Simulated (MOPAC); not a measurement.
# MNDO run of CH6FNSi (SMILES CN[SiH2]F)

Aim: the adiabatic ionisation energy of CH6FNSi at MNDO, from 2 runs. 

Program for the calculation: MOPAC 23.2.5.

11 further runs of the same task are left out: 2 that didn't finish, 9 set aside as unsound or not needed.

### 1 The molecule

CH6FNSi: 10 atoms, total charge 0, spin state singlet. SMILES: `CN[SiH2]F`. All atoms were displaced at random from a relaxed shape. The run starts from this shape.

Bond lengths: C1–N2 1.447 Å, N2–Si3 1.693 Å, Si3–F4 1.614 Å, C1–H5 1.078 Å, C1–H6 1.117 Å, C1–H7 1.102 Å, N2–H8 1.015 Å, Si3–H9 1.465 Å, Si3–H10 1.500 Å. Some angles: C1–N2–Si3 126.5°, N2–Si3–F4 114.4°, C1–N2–H8 113.6°, Si3–N2–H8 117.8°, N2–C1–H5 114.6°, N2–C1–H6 109.5°, N2–C1–H7 109.0°, N2–Si3–H9 108.4°, N2–Si3–H10 106.8°, F4–Si3–H9 108.3°.

### 2 A geometry optimisation at MNDO

mol.mop

```
MNDO GRADIENTS BONDS GNORM=0.02 CYCLES=300 DISP THREADS=1 AUX(PRECISION=6)
job CH6FNSi

C -0.852153 1 0.841520 1 -0.719451 1
N -0.506588 1 -0.075619 1 0.344415 1
Si 1.013980 1 -0.765412 1 0.623941 1
F 1.432493 1 -1.909590 1 -0.434668 1
H -1.322906 1 0.381244 1 -1.572550 1
H -1.536573 1 1.630122 1 -0.323223 1
H 0.058018 1 1.366681 1 -1.050218 1
H -1.311099 1 -0.511487 1 0.783301 1
H 1.014156 1 -1.356751 1 1.964478 1
H 2.026616 1 0.322927 1 0.420521 1
```

Command:

```bash
$ mopac mol.mop
```

mol.out:

```text
MOPAC v23.2.5
MNDO CALCULATION RESULTS
[...]
 *  GNORM      - EXIT WHEN GRADIENT NORM DROPS BELOW 0.020
[...]
           Empirical Formula: C H6 N Si F  =    10 atoms
      MOLECULAR POINT GROUP   :   C1
[...]
 CYCLE:     1 TIME:   0.000 TIME LEFT:  2.00D  GRAD.:   113.140 HEAT: -112.6916
[...]
 CYCLE:    59 TIME:   0.000 TIME LEFT:  2.00D  GRAD.:     0.035 HEAT: -120.2052
[...]
     SCF FIELD WAS ACHIEVED
[...]
                              SUM =       -120.20520 KCAL/MOL = FINAL HEAT OF FORMATION
          TOTAL ENERGY            =       -990.62641 EV
          ELECTRONIC ENERGY       =      -2634.60691 EV
          CORE-CORE REPULSION     =       1643.98049 EV
          COSMO AREA              =        116.09 SQUARE ANGSTROMS
          COSMO VOLUME            =        104.02 CUBIC ANGSTROMS
          GRADIENT NORM           =          0.03549          =       0.01122 PER ATOM
          IONIZATION POTENTIAL    =          9.920599 EV
          HOMO LUMO ENERGIES (EV) =         -9.921  2.229
          NO. OF FILLED LEVELS    =         13
          MOLECULAR WEIGHT        =         79.1490         POINT GROUP:  C1
[...]
                             CARTESIAN COORDINATES
   1    C       -0.849328524     0.824839081    -0.719368340
   2    N       -0.491118837    -0.094198093     0.322441997
   3   Si        1.066423194    -0.751577563     0.658567303
   4    F        1.344472498    -1.860152888    -0.458729501
   5    H       -1.294338314     0.309303024    -1.607097717
   6    H       -1.598675969     1.574204025    -0.366841880
   7    H        0.047803584     1.385398210    -1.073772011
   8    H       -1.284887077    -0.454560488     0.798912489
   9    H        1.048200477    -1.359827434     1.899472155
  10    H        2.048006637     0.217397822     0.574944099
           Empirical Formula: C H6 N Si F  =    10 atoms
[...]
              NET ATOMIC CHARGES AND DIPOLE CONTRIBUTIONS
  ATOM NO.   TYPE          CHARGE      No. of ELECS.   s-Pop       p-Pop
    1          C           0.221946        3.7781     1.20782     2.57023
    2          N          -0.761506        5.7615     1.54253     4.21898
    3         Si           1.702817        2.2972     0.92978     1.36740
    4          F          -0.525636        7.5256     1.87001     5.65563
    5          H          -0.037523        1.0375     1.03752
    6          H          -0.025450        1.0254     1.02545
    7          H          -0.021197        1.0212     1.02120
    8          H           0.146534        0.8535     0.85347
    9          H          -0.351642        1.3516     1.35164
   10          H          -0.348343        1.3483     1.34834
 DIPOLE           X         Y         Z       TOTAL
 POINT-CHG.     0.541     0.997     1.434     1.829
 HYBRID        -0.760    -0.123    -0.219     0.801
 SUM           -0.219     0.874     1.215     1.513
[...]
 * JOB ENDED NORMALLY *
[...]
```

Wall time 0.14 s (1 thread of Arm Neoverse V2, shared host).

Steps, from the record of the run:

```
step  energy from the first frame kept (eV)  largest force (eV/Å)
   0                                 0.0000                2.7687
   3                                -0.2960                0.5962
   6                                -0.3136                0.2634
   9                                -0.3232                0.1688
  12                                -0.3247                0.1223
  15                                -0.3253                0.0290
  18                                -0.3255                0.0146
  21                                -0.3255                0.0056
  24                                -0.3256                0.0082
  27                                -0.3256                0.0027
  30                                -0.3256                0.0036
  33                                -0.3256                0.0038
  36                                -0.3254                0.0278
  39                                -0.3257                0.0304
  42                                -0.3258                0.0056
  45                                -0.3258                0.0030
  48                                -0.3258                0.0009
  51                                -0.3258                0.0008
  54                                -0.3258                0.0007
  57                                -0.3257                0.0340
  58                                -0.3258                0.0007
```

After the run. Bond lengths: C1–N2 1.435 Å, N2–Si3 1.724 Å, Si3–F4 1.598 Å, C1–H5 1.119 Å, C1–H6 1.117 Å, C1–H7 1.116 Å, N2–H8 0.993 Å, Si3–H9 1.382 Å, Si3–H10 1.382 Å. Some angles: C1–N2–Si3 127.7°, N2–Si3–F4 106.6°, C1–N2–H8 112.4°, Si3–N2–H8 119.3°, N2–C1–H5 112.4°, N2–C1–H6 111.6°, N2–C1–H7 110.6°, N2–Si3–H9 109.3°, N2–Si3–H10 111.3°, F4–Si3–H9 108.9°.

### 3 The doublet cation: a geometry optimisation at MNDO

run.mop

```
GNORM=0.05 CYCLES=300 DISP CHARGE=1 MNDO AUX(PRECISION=6) THREADS=1


C     -0.849329 1     0.824839 1    -0.719368 1
N     -0.491119 1    -0.094198 1     0.322442 1
Si     1.066423 1    -0.751578 1     0.658567 1
F      1.344472 1    -1.860153 1    -0.458730 1
H     -1.294338 1     0.309303 1    -1.607098 1
H     -1.598676 1     1.574204 1    -0.366842 1
H      0.047804 1     1.385398 1    -1.073772 1
H     -1.284887 1    -0.454560 1     0.798912 1
H      1.048200 1    -1.359827 1     1.899472 1
H      2.048007 1     0.217398 1     0.574944 1
```

Command:

```bash
$ mopac run.mop
```

run.out:

```text
MOPAC v23.2.5
MNDO CALCULATION RESULTS
[...]
 *  GNORM      - EXIT WHEN GRADIENT NORM DROPS BELOW 0.050
[...]
           Empirical Formula: C H6 N Si F  =    10 atoms
      MOLECULAR POINT GROUP   :   C1
[...]
 CYCLE:     1 TIME:   0.004 TIME LEFT:  2.00D  GRAD.:   142.167 HEAT:  91.15543
[...]
 CYCLE:   123 TIME:   0.000 TIME LEFT:  2.00D  GRAD.:     0.022 HEAT:  81.02807
[...]
     SCF FIELD WAS ACHIEVED
[...]
                              SUM =         81.02807 KCAL/MOL = FINAL HEAT OF FORMATION
          TOTAL ENERGY            =       -981.90011 EV
          ELECTRONIC ENERGY       =      -2621.15864 EV
          CORE-CORE REPULSION     =       1639.25853 EV
          COSMO AREA              =        117.91 SQUARE ANGSTROMS
          COSMO VOLUME            =        106.78 CUBIC ANGSTROMS
          GRADIENT NORM           =          0.02244          =       0.00710 PER ATOM
          IONIZATION POTENTIAL    =         17.371950 EV
          ALPHA SOMO LUMO (EV)    =        -17.372 -4.830
          BETA  SOMO LUMO (EV)    =        -17.503 -7.420
          NO. OF ALPHA ELECTRONS  =         13
          NO. OF BETA  ELECTRONS  =         12
          MOLECULAR WEIGHT        =         79.1490         POINT GROUP:  C1
[...]
                             CARTESIAN COORDINATES
   1    C       -0.917201963     0.668759575    -0.825979710
   2    N       -0.424004350     0.120833892     0.415132785
   3   Si        1.106341078    -0.927135789     0.765965244
   4    F        1.404899711    -1.530620367    -0.652544089
   5    H       -1.504561974    -0.129573647    -1.354190396
   6    H       -1.585482289     1.544571915    -0.661655902
   7    H       -0.065364663     0.965389435    -1.482359533
   8    H       -1.006219493     0.353548774     1.203944749
   9    H        0.627615318    -1.846006178     1.655842865
  10    H        2.011161106     0.017205876     1.161061516
           Empirical Formula: C H6 N Si F  =    10 atoms
[...]
              NET ATOMIC CHARGES AND DIPOLE CONTRIBUTIONS
  ATOM NO.   TYPE          CHARGE      No. of ELECS.   s-Pop       p-Pop
    1          C           0.068069        3.9319     1.23714     2.69479
    2          N          -0.242665        5.2427     1.64148     3.60118
    3         Si           1.727460        2.2725     0.98055     1.29199
    4          F          -0.480295        7.4803     1.86133     5.61896
    5          H           0.107333        0.8927     0.89267
    6          H           0.075617        0.9244     0.92438
    7          H           0.083769        0.9162     0.91623
    8          H           0.201517        0.7985     0.79848
    9          H          -0.272353        1.2724     1.27235
   10          H          -0.268452        1.2685     1.26845
 DIPOLE           X         Y         Z       TOTAL
 POINT-CHG.    -2.016     2.233     2.738     4.068
 HYBRID        -0.664     0.288    -0.121     0.734
 SUM           -2.681     2.521     2.618     4.516
[...]
                    (S**2)  =    0.758257
[...]
 * JOB ENDED NORMALLY *
[...]
```

Wall time 0.3 s (1 thread of Arm Neoverse V2, shared host).

Step by step:

```
step  energy from the first frame kept (eV)  largest force (eV/Å)
   0                                 0.0000                5.1132
   5                                -0.4185                0.4390
  10                                -0.4265                0.0461
  15                                -0.4280                0.0393
  20                                -0.4283                0.0123
  25                                -0.4285                0.0125
  30                                -0.4286                0.0098
  35                                -0.4309                0.0540
  40                                -0.4345                0.0838
  45                                -0.4371                0.1051
  50                                -0.4382                0.0336
  55                                -0.4386                0.0155
  60                                -0.4389                0.0170
  65                                -0.4388                0.0210
  70                                -0.4389                0.0025
  75                                -0.4389                0.0056
  80                                -0.4388                0.1052
  85                                -0.4389                0.0165
  90                                -0.4384                0.0909
  95                                -0.4390                0.0039
 100                                -0.4390                0.0023
 105                                -0.4391                0.0094
 110                                -0.4390                0.0825
 115                                -0.4392                0.0020
 120                                -0.4392                0.0013
 122                                -0.4392                0.0004
```

After the run. Bond lengths: C1–N2 1.444 Å, N2–Si3 1.888 Å, Si3–F4 1.570 Å, C1–H5 1.123 Å, C1–H6 1.114 Å, C1–H7 1.116 Å, N2–H8 1.008 Å, Si3–H9 1.366 Å, Si3–H10 1.366 Å. Some angles: C1–N2–Si3 130.4°, N2–Si3–F4 101.5°, C1–N2–H8 112.8°, Si3–N2–H8 116.8°, N2–C1–H5 108.3°, N2–C1–H6 112.1°, N2–C1–H7 110.2°, N2–Si3–H9 102.1°, N2–Si3–H10 101.9°, F4–Si3–H9 113.4°.

### 4 Outcome

Level: MNDO.

| quantity | value |
| --- | --- |
| run 1, MNDO: total energy at the end | -36.40485 Eh |
| run 1, MNDO: dipole moment | 1.51 D |
| run 1, MNDO: HOMO energy | -9.92 eV |
| run 1, MNDO: LUMO energy | 2.23 eV |
| run 1, MNDO: HOMO–LUMO gap | 12.15 eV |
| run 1, MNDO: heat of formation | -120.2 kcal/mol |
| doublet cation: total energy at the end | -36.08416 Eh |
| doublet cation: HOMO energy (over α and β) | -17.37 eV |
| doublet cation: LUMO energy (over α and β) | -7.42 eV |
| doublet cation: heat of formation | 81.0 kcal/mol |
| doublet cation: ⟨S²⟩ | 0.758 |
| adiabatic ionisation energy (to the doublet cation, no zero-point term) | 8.726 eV |

What this shows: The adiabatic ionisation energy (to the doublet cation, no zero-point term) is 8.73 eV (201 kcal/mol). The optimisation (run 1, MNDO) took 58 steps and changed the energy by -0.326 eV. The optimisation (doublet cation) took 122 steps and changed the energy by -0.439 eV.
